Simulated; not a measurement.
**Al6FeCo5: properties of a relaxed candidate**

The task, for Al6FeCo5: get its elastic tensor and see how the gap depends on the level of theory.

Method: DFT PBE, scalar-relativistic, plane waves, PAW, unless a step names another level.

1 further run of the same task is left out (it didn't finish). Runs told in other sessions of the task aren't counted.

## (1) The system as given

The structure is tetragonal, space group P4/mmm (No. 123). The conventional cell has a = 4.037 Å, b = 4.037 Å, c = 8.554 Å, α = 90.00°, β = 90.00°, γ = 90.00°. Around Al (site symmetry mmm) lie 8 Co at 2.47 Å. Around Al (site symmetry 2mm) lie 2 Fe at 2.46 Å and 6 Co at 2.46 to 2.49 Å and 6 Al at 2.81 to 2.87 Å. Around Fe (site symmetry 4/mmm) lie 8 Al at 2.46 Å. Co (site symmetry 4mm) has 8 Al at 2.47 to 2.49 Å in its first shell of neighbours. Co (site symmetry 4/mmm) has 8 Al at 2.46 Å in its first shell of neighbours.

Coordinates:

```
CELL_PARAMETERS angstrom
4.03667 0.00000 0.00000
0.00000 4.03667 0.00000
0.00000 0.00000 8.55449
ATOMIC_POSITIONS crystal
Al 0.50000 0.00000 0.00000
Al 0.50000 0.00000 0.33564
Al 0.50000 0.00000 0.66436
Al 0.00000 0.50000 0.00000
Al 0.00000 0.50000 0.33564
Al 0.00000 0.50000 0.66436
Fe 0.50000 0.50000 0.50000
Co 0.50000 0.50000 0.16585
Co 0.50000 0.50000 0.83415
Co 0.00000 0.00000 0.16592
Co 0.00000 0.00000 0.50000
Co 0.00000 0.00000 0.83408
```

The cell was relaxed beforehand at this level, from a generated guess; it is a trial structure. At a tolerance of 0.05 Å it has space group P4/mmm (No. 123); it has 11.62 Å³/atom, an uncorrected energy of -0.56 eV/atom over the elements and, on its mesh, gap none (metal).

## (2) Elastic constants, atoms relaxed

input.yaml

```yaml
crystal:
  lattice:
    - [4.0387724137, 0.0, 0.0]
    - [0.0, 4.0387724137, 0.0]
    - [0.0, 0.0, 8.564637931]
  atoms:
    - { symbol: Al, position: [0.5, 0.0, 0.0] }
    - { symbol: Al, position: [0.5, 0.0, 0.33476023] }
    - { symbol: Al, position: [0.5, 0.0, 0.66523977] }
    - { symbol: Al, position: [0.0, 0.5, 0.0] }
    - { symbol: Al, position: [0.0, 0.5, 0.33476023] }
    - { symbol: Al, position: [0.0, 0.5, 0.66523977] }
    - { symbol: Fe, position: [0.5, 0.5, 0.5] }
    - { symbol: Co, position: [0.5, 0.5, 0.1660774094] }
    - { symbol: Co, position: [0.5, 0.5, 0.8339225906] }
    - { symbol: Co, position: [0.0, 0.0, 0.1658357063] }
    - { symbol: Co, position: [0.0, 0.0, 0.5] }
    - { symbol: Co, position: [0.0, 0.0, 0.8341642937] }
basis:
  ecutwfc: 420
kpoints:
  mp_grid: { grid: [10, 10, 6] }
hamiltonian:
  xc: pbe
scf:
  occupations: { method: fermi_dirac, width: 0.15 }
output:
  forces: true
  stress: true
  eigenvalues: true
elastic:
  mode: relaxed_ion
  amplitude: 0.005
  stencil: two_point
```

Started as:

```
> dft run input.yaml --threads 4 --pin off --max-ram 8192MiB --backend cpu --events-out ev --progress --plain --runs-dir out
```

The program printed:

```text
Warning: RAYON_NUM_THREADS=4 ignored (pool sized by the plan → 4); use --threads N
band count auto-derived: 76 (N_el = 119.0; filled up to band 60; 72 by the electrons, moments and atoms)
Engine: dft, x86_64-unknown-linux-gnu
Pseudopotentials: kind: paw
Pseudopotential: Al, paw, valence charge 3, recommended cutoff 420 eV (normal), Al.paw
Pseudopotential: Fe, paw, valence charge 16, recommended cutoff 420 eV (normal), Fe.paw
Pseudopotential: Co, paw, valence charge 17, recommended cutoff 420 eV (normal), Co.paw
Functional definition: PBE
  parameter kappa = 0.804
  parameter beta = 0.06672455060314922
  exchange = pbe_x(kappa = kappa, mu = beta*pi^2/3)
  correlation = pbe_c(beta = beta)
Crystal: 12 atoms, lattice volume = 139.704 Å³
Basis set: ecut = 420 eV, 2733 PW (Γ), exchange–correlation on 60×60×120 points (8 copies of the dense FFT grid, shifted against one another)
Bands: 76, of which v1, the nominal top of the filled ones, is band 60 counted from 1 (59 counted from 0)
Symmetry: 16 space group operations
Space group: P4/mmm (ITA 123), of the structure as read, at distance tolerance 5.2e-5 Å
k-points: 84 of 600
Non-local potential: Al, projectors of the file, l = 0: 2, l = 1: 2, l = 2: 1
Non-local potential: Fe, projectors of the file, l = 0: 3, l = 1: 2, l = 2: 3, l = 3: 1
Non-local potential: Co, projectors of the file, l = 0: 3, l = 1: 2, l = 2: 3, l = 3: 1
PAW form: soft (Blöchl's): semilocal exchange-correlation on the pseudo side does not see the compensation charge
PAW one-centre angular grid: Al, 110 points (default); XC on 64 Gauss nodes
PAW one-centre angular grid: Fe, 590 points (default); XC on 64 Gauss nodes
PAW one-centre angular grid: Co, 590 points (default); XC on 64 Gauss nodes
Initial density: superposition of atomic densities (neutral atoms: chi_scale 0, normalization atom), corrected by the library's trained network
Initial wavefunctions: pseudopotential atomic-orbital guess
Functional: x = pbe(κ = 0.804, μ = 0.2195149727645171), c = pbe(β = 0.06672455060314922)
SCF iter   1: F=—  HF=-33343.151785 eV  |F-HF|=—  |Δ(HF+E_count)|=         —  Δρ=1.04e-2  dr2=2.01e-1  ethr=1.77e-3  ⟨swp⟩=7.3  Hψ=26181  notcnv=0  defer=44
preconditioner: auto → Kerker (q_TF=auto, 2.656 Å⁻¹)  [metal: Δε(μ)=0.021 eV  Ē_g=6.373 eV  σ=0.150 eV  W_gap=0.04  n_scr=46 (ndim 8)  ℏωp=26.5 eV  f_vac=0.000  D(μ)=4.76/eV (n_scr^D=38)]
SCF iter   2: F=—  HF=-33343.144528 eV  |F-HF|=—  |Δ(HF+E_count)|=   7.26e-3  Δρ=4.90e-3  dr2=6.21e-2  ethr=1.69e-4  ⟨swp⟩=1.0  Hψ=7392  notcnv=0  defer=45
SCF iter   3: F=—  HF=-33343.141491 eV  |F-HF|=—  |Δ(HF+E_count)|=   3.04e-3  Δρ=9.73e-4  dr2=4.06e-3  ethr=5.22e-5  ⟨swp⟩=1.0  Hψ=6214  notcnv=0  defer=45
SCF iter   4: F=—  HF=-33343.141365 eV  |F-HF|=—  |Δ(HF+E_count)|=   1.26e-4  Δρ=2.35e-4  dr2=8.02e-4  ethr=3.41e-6  ⟨swp⟩=1.0  Hψ=6214  notcnv=0  defer=45
SCF iter   5: F=—  HF=-33343.141290 eV  |F-HF|=—  |Δ(HF+E_count)|=   7.59e-5  Δρ=2.84e-4  dr2=1.48e-4  ethr=6.74e-7  ⟨swp⟩=1.4  Hψ=6338  notcnv=0  defer=45
SCF iter   6: F=—  HF=-33343.141282 eV  |F-HF|=—  |Δ(HF+E_count)|=   7.56e-6  Δρ=7.42e-5  dr2=1.12e-5  ethr=1.25e-7  ⟨swp⟩=2.0  Hψ=7869  notcnv=0  defer=45
SCF iter   7: F=—  HF=-33343.141501 eV  |F-HF|=—  |Δ(HF+E_count)|=   2.19e-4  Δρ=1.51e-5  dr2=2.53e-7  ethr=9.39e-9  ⟨swp⟩=2.3  Hψ=7744  notcnv=0  defer=45
SCF iter   8: F=—  HF=-33343.141508 eV  |F-HF|=—  |Δ(HF+E_count)|=   7.27e-6  Δρ=1.03e-5  dr2=1.19e-7  ethr=2.13e-10  ⟨swp⟩=2.1  Hψ=10594  notcnv=0  defer=45
SCF iter   9: F=—  HF=-33343.141508 eV  |F-HF|=—  |Δ(HF+E_count)|=   1.01e-8  Δρ=2.73e-6  dr2=1.06e-8  ethr=1.00e-10  ⟨swp⟩=1.0  Hψ=6214  notcnv=0  defer=45
SCF iter  10: F=—  HF=-33343.141508 eV  |F-HF|=—  |Δ(HF+E_count)|=   1.11e-9  Δρ=8.21e-7  dr2=1.01e-9  ethr=8.87e-12  ⟨swp⟩=1.0  Hψ=6216  notcnv=0  defer=45
SCF iter  11: F=—  HF=-33343.141508 eV  |F-HF|=—  |Δ(HF+E_count)|=  6.55e-11  Δρ=1.51e-7  dr2=3.46e-11  ethr=8.51e-13 (applied; sched 1.00e-12)  ⟨swp⟩=1.1  Hψ=6220  notcnv=0  defer=49
SCF iter  12: F=—  HF=-33343.141508 eV  |F-HF|=—  |Δ(HF+E_count)|=    0.00e0  Δρ=6.40e-8  dr2=4.80e-12  ethr=2.90e-14 (applied; sched 1.00e-12)  ⟨swp⟩=2.2  Hψ=8946  notcnv=0  defer=165
SCF iter  13: F=—  HF=-33343.141508 eV  |F-HF|=—  |Δ(HF+E_count)|=    0.00e0  Δρ=2.50e-8  dr2=7.40e-13  ethr=4.04e-15 (applied; sched 1.00e-12)  ⟨swp⟩=2.6  Hψ=9895  notcnv=0  defer=170
SCF iter  14: F=—  HF=-33343.141508 eV  |F-HF|=—  |Δ(HF+E_count)|=  1.46e-11  Δρ=1.40e-8  dr2=1.72e-13  ethr=6.22e-16 (applied; sched 1.00e-12)  ⟨swp⟩=2.0  Hψ=7932  notcnv=0  defer=170
SCF iter  15: F=-33343.141508 eV  HF=-33343.141508 eV  |F-HF|=7.28e-12  |Δ(HF+E_count)|=  7.28e-12  Δρ=2.53e-9  dr2=8.02e-15  ethr=1.00e-12  ⟨swp⟩=8.5  Hψ=21191  notcnv=0
SCF 1 converged in 15 iterations: F = -33343.141508 eV  dr2 = 8.02e-15
relax step   1: F+E_penalty+E_count = -33343.14150792 eV  Δ(F+E_penalty+E_count) = +0.000e0 eV  max|allowed force component| = 6.994e-4 eV/Å  Δτ_max = 0.0000 Å  (15 SCF iters, accepted)
[... from here on, the SCF cycles and remarks between the steps are left out, and one step in 2 is shown ...]
relax step   2: F+E_penalty+E_count = -33343.14150803 eV  Δ(F+E_penalty+E_count) = -1.090e-7 eV  max|allowed force component| = 2.575e-4 eV/Å  Δτ_max = 0.0000 Å  (12 SCF iters, accepted)
relax step   1: F+E_penalty+E_count = -33343.13766754 eV  Δ(F+E_penalty+E_count) = +0.000e0 eV  max|allowed force component| = 1.735e-3 eV/Å  Δτ_max = 0.0000 Å  (15 SCF iters, accepted)
relax step   3: F+E_penalty+E_count = -33343.13766797 eV  Δ(F+E_penalty+E_count) = -2.013e-8 eV  max|allowed force component| = 1.940e-6 eV/Å  Δτ_max = 0.0000 Å  (14 SCF iters, accepted)
relax step   2: F+E_penalty+E_count = -33343.13774432 eV  Δ(F+E_penalty+E_count) = -2.860e-7 eV  max|allowed force component| = 8.019e-4 eV/Å  Δτ_max = 0.0001 Å  (9 SCF iters, accepted)
relax step   1: F+E_penalty+E_count = -33343.13819928 eV  Δ(F+E_penalty+E_count) = +0.000e0 eV  max|allowed force component| = 2.749e-3 eV/Å  Δτ_max = 0.0000 Å  (15 SCF iters, accepted)
relax step   3: F+E_penalty+E_count = -33343.13820011 eV  Δ(F+E_penalty+E_count) = -2.168e-7 eV  max|allowed force component| = 1.027e-5 eV/Å  Δτ_max = 0.0001 Å  (9 SCF iters, accepted)
relax step   2: F+E_penalty+E_count = -33343.13834753 eV  Δ(F+E_penalty+E_count) = -6.146e-7 eV  max|allowed force component| = 1.344e-3 eV/Å  Δτ_max = 0.0001 Å  (9 SCF iters, accepted)
relax step   1: F+E_penalty+E_count = -33343.13997960 eV  Δ(F+E_penalty+E_count) = +0.000e0 eV  max|allowed force component| = 4.642e-3 eV/Å  Δτ_max = 0.0000 Å  (13 SCF iters, accepted)
relax step   3: F+E_penalty+E_count = -33343.13998247 eV  Δ(F+E_penalty+E_count) = -1.080e-6 eV  max|allowed force component| = 7.135e-5 eV/Å  Δτ_max = 0.0003 Å  (9 SCF iters, accepted)
relax step   1: F+E_penalty+E_count = -33343.13997960 eV  Δ(F+E_penalty+E_count) = +0.000e0 eV  max|allowed force component| = 4.642e-3 eV/Å  Δτ_max = 0.0000 Å  (13 SCF iters, accepted)
relax step   3: F+E_penalty+E_count = -33343.13998247 eV  Δ(F+E_penalty+E_count) = -1.080e-6 eV  max|allowed force component| = 7.135e-5 eV/Å  Δτ_max = 0.0003 Å  (9 SCF iters, accepted)
relax step   1: F+E_penalty+E_count = -33343.14057185 eV  Δ(F+E_penalty+E_count) = +0.000e0 eV  max|allowed force component| = 2.936e-4 eV/Å  Δτ_max = 0.0000 Å  (13 SCF iters, accepted)
relax step   3: F+E_penalty+E_count = -33343.14057186 eV  Δ(F+E_penalty+E_count) = -2.445e-9 eV  max|allowed force component| = 1.462e-6 eV/Å  Δτ_max = 0.0000 Å  (14 SCF iters, accepted)
relax step   2: F+E_penalty+E_count = -33343.14057186 eV  Δ(F+E_penalty+E_count) = -1.043e-8 eV  max|allowed force component| = 1.254e-4 eV/Å  Δτ_max = 0.0000 Å  (14 SCF iters, accepted)
relax step   3: F+E_penalty+E_count = -33343.14057186 eV  Δ(F+E_penalty+E_count) = -2.430e-9 eV  max|allowed force component| = 1.462e-6 eV/Å  Δτ_max = 0.0000 Å  (14 SCF iters, accepted)
[... 19 lines left out ...]
SCF 38 converged in 14 iterations: F = -33343.140572 eV  dr2 = 3.61e-17
SCF converged after 14 iterations
Free energy (F): -33343.141508 eV
Harris-Foulkes:  -33343.141508 eV  (|F-HF|=0.00e0)
Internal energy: -33342.722019 eV  (E = F + TS)
E sigma→0 (E₀):  -33342.931764 eV
Entropy (-TS):   -0.419489 eV (-34.957 meV/atom)
Fermi energy:    14.252892 eV
--- Per-component energies (eV) ---
  E_band       = -1669.783118
  E_kinetic    = 2798.926340
  E_local      = -21131.288500  (includes V_loc(G=0)·N_el)
  E_nonlocal   = 2558.015449
  E_hartree    = 9130.247611
  E_xc         = -1163.795626
  E_vxc        = -1368.048047  (∫ρ·V_xc dr)
  E_paw        = -11759.171393  (= ΣΔE_a)
  E_vpaw       = -2787.884564  (= ΣTr[D̂ρ^β])
  E_aug_tail   = 0.000982  (compensation charges beyond the density's cutoff)
  E_ewald      = -13775.656882
  E_smearing   = -0.419489  (= −TS)
  E_closure    = 0.000000  (closes the sum)
  Σ components = -33343.141508   (vs F -33343.141508, Δ=0.00e0)
--- Forces (eV/Å), atoms counted from 1 ---
  atom   1  Al    -0.00000000    -0.00000000     0.00000000
  atom   2  Al     0.00000000     0.00000000    -0.00000107
  atom   3  Al     0.00000000     0.00000000     0.00000107
  atom   4  Al     0.00000000    -0.00000000     0.00000000
  atom   5  Al     0.00000000     0.00000000    -0.00000107
  atom   6  Al     0.00000000     0.00000000     0.00000107
  atom   7  Fe     0.00000000    -0.00000000     0.00000000
  atom   8  Co     0.00000000     0.00000000    -0.00000311
  atom   9  Co    -0.00000000     0.00000000     0.00000311
  atom  10  Co     0.00000000     0.00000000     0.00001714
  atom  11  Co    -0.00000000     0.00000000     0.00000000
  atom  12  Co     0.00000000     0.00000000    -0.00001714
  max |Σ_I F_I| component: 6.51e-19 eV/Å
--- Stress (GPa, compression-positive) ---
       -0.000213       0.000000       0.000000
        0.000000      -0.000213       0.000000
        0.000000       0.000000       0.004576
  P = ⅓ Tr σ = 0.0014 GPa (0.014 kbar)
--- Band table (eV; the first three rows and the last of 84) ---
[... 4 lines left out ...]
--- Elastic constants: 4 strain directions × 2 members + reference (group order 16) ---
  dense FFT box of the reference and of every strained cell: 30×30×60
  strains applied: 11, 33, 23, 12; error gains: componentwise 1.00 (the most a stress slope's error grows in a printed constant), spectral 1.41 (1 for all six strains in a standard setting)
  reference relaxed by the batch: 3 steps; max|allowed force component| 6.99e-4 eV/Å at the deck's positions, 1.72e-5 at the last accepted step, 1.71e-5 by the solve of record
  largest displacement 6.7e-5 Å; the constants are those of the deck's cell at these positions:
  atoms:
    - { symbol: Al, position: [0.49999999999999994, 1.5389394953004462e-37, 3.296628742815601e-23] }
    - { symbol: Al, position: [0.49999999999999994, -4.256641157214001e-38, 0.33475291328818285] }
    - { symbol: Al, position: [0.49999999999999994, -3.2379578033508214e-38, 0.665247086711817] }
    - { symbol: Al, position: [-4.142645639043598e-37, 0.49999999999999994, 3.296628742815601e-23] }
    - { symbol: Al, position: [1.9112440067718707e-37, 0.49999999999999994, 0.33475291328818285] }
    - { symbol: Al, position: [1.9112440067718707e-37, 0.49999999999999994, 0.665247086711817] }
    - { symbol: Fe, position: [0.49999999999999994, 0.49999999999999994, 0.4999999999999999] }
    - { symbol: Co, position: [0.49999999999999994, 0.49999999999999994, 0.16606952901631142] }
    - { symbol: Co, position: [0.49999999999999994, 0.49999999999999994, 0.8339304709836883] }
    - { symbol: Co, position: [-1.066221910376795e-36, 4.911509027554617e-38, 0.16583458971082266] }
    - { symbol: Co, position: [1.5416074755129454e-36, 1.4225185405732257e-37, 0.4999999999999999] }
    - { symbol: Co, position: [-4.1717508777254017e-38, 5.202561414372667e-38, 0.8341654102891771] }
  C = ∂σ_k/∂η_j (tension-positive GPa; Voigt order 11 22 33 23 13 12):
       348.819     65.300    117.847      0.000      0.000     -0.000
        65.300    348.819    117.847      0.000      0.000     -0.000
       117.863    117.863    296.889      0.000      0.000     -0.000
         0.000      0.000      0.000    140.696      0.000      0.000
         0.000      0.000      0.000      0.000    140.696      0.000
        -0.000      0.000     -0.000      0.000      0.000     86.534
  reference stress σ⁰ (GPa):      0.000      0.000     -0.005     -0.000     -0.000     -0.000
  C* (energy form; C + prestress term) asymmetry max|C*_kj − C*_jk| = 1.157e-2 GPa — a small one proves nothing (zero by symmetry where the batch's group is 432, −43m or m−3m); a large one is finite-difference/SCF noise where every solve meets its electron count
  moduli (Voigt/Reuss/Hill, GPa): K = 177.39/177.39/177.39   G = 119.82/113.61/116.72   E = 287.17   ν = 0.230
  mechanically stable: yes (min eigenvalue of sym C = 86.53 GPa)
  the stresses are not corrected for the forces that the relaxations left standing (`elastic.f_tol`)
  strain η (Voigt 11):  stress-route row diagonal C_11 = 348.82 GPa, energy-path curvature d²(F+E_count+ΔE)/dδ²/Ω₀ = 348.70 GPa
         δ    σ_11 (GPa)             F (eV)   n_scf  n_hpsi   n_pw
    -5.000e-3      -1.7732      -33343.1376680      14  213925   2752   relax 3 steps, max|allowed force component| 1.94e-6 eV/Å
     5.000e-3       1.7150      -33343.1377444      14  213901   2780   relax 3 steps, max|allowed force component| 1.35e-5 eV/Å
  strain η (Voigt 33):  stress-route row diagonal C_33 = 296.89 GPa, energy-path curvature d²(F+E_count+ΔE)/dδ²/Ω₀ = 296.80 GPa
         δ    σ_33 (GPa)             F (eV)   n_scf  n_hpsi   n_pw
    -5.000e-3      -1.5235      -33343.1382001      14  124148   2760   relax 3 steps, max|allowed force component| 1.03e-5 eV/Å
     5.000e-3       1.4454      -33343.1383478      14  125771   2780   relax 3 steps, max|allowed force component| 3.18e-6 eV/Å
  strain η (Voigt 23):  stress-route row diagonal C_44 = 140.70 GPa, energy-path curvature d²(F+E_count+ΔE)/dδ²/Ω₀ = 140.65 GPa
         δ    σ_23 (GPa)             F (eV)   n_scf  n_hpsi   n_pw
    -5.000e-3      -0.7035      -33343.1399825      14  285865   2760   relax 4 steps, max|allowed force component| 1.01e-5 eV/Å
     5.000e-3       0.7035      -33343.1399825      14  285885   2760   relax 4 steps, max|allowed force component| 1.01e-5 eV/Å
  strain η (Voigt 12):  stress-route row diagonal C_66 = 86.53 GPa, energy-path curvature d²(F+E_count+ΔE)/dδ²/Ω₀ = 86.51 GPa
         δ    σ_12 (GPa)             F (eV)   n_scf  n_hpsi   n_pw
    -5.000e-3      -0.4327      -33343.1405719      14  184359   2764   relax 3 steps, max|allowed force component| 1.46e-6 eV/Å
     5.000e-3       0.4327      -33343.1405719      14  184419   2764   relax 3 steps, max|allowed force component| 1.46e-6 eV/Å
```

Wall time 12 min (4 threads of AMD EPYC 7B13 (Zen 3), shared host); peak memory 2 GiB.

What follows for a polycrystal (Hill averages; density 6.090 g/cm³):

| quantity | value |
| --- | --- |
| bulk modulus B | 177.4 GPa |
| shear modulus G | 116.7 GPa |
| B/G | 1.52 |
| universal anisotropy index | 0.27 |
| sound speeds v_l, v_t | 7394, 4378 m/s |
| Debye temperature Θ | 637 K |

Young's modulus by Cartesian direction:

```csv
direction,E (GPa)
"(1, 0, 0)",301
"(0, 1, 0)",301
"(0, 0, 1)",230
"(1, 1, 0)",225
"(1, 0, 1)",325
"(0, 1, 1)",325
"(1, 1, 1)",287
```

[end of part 1 of 2]
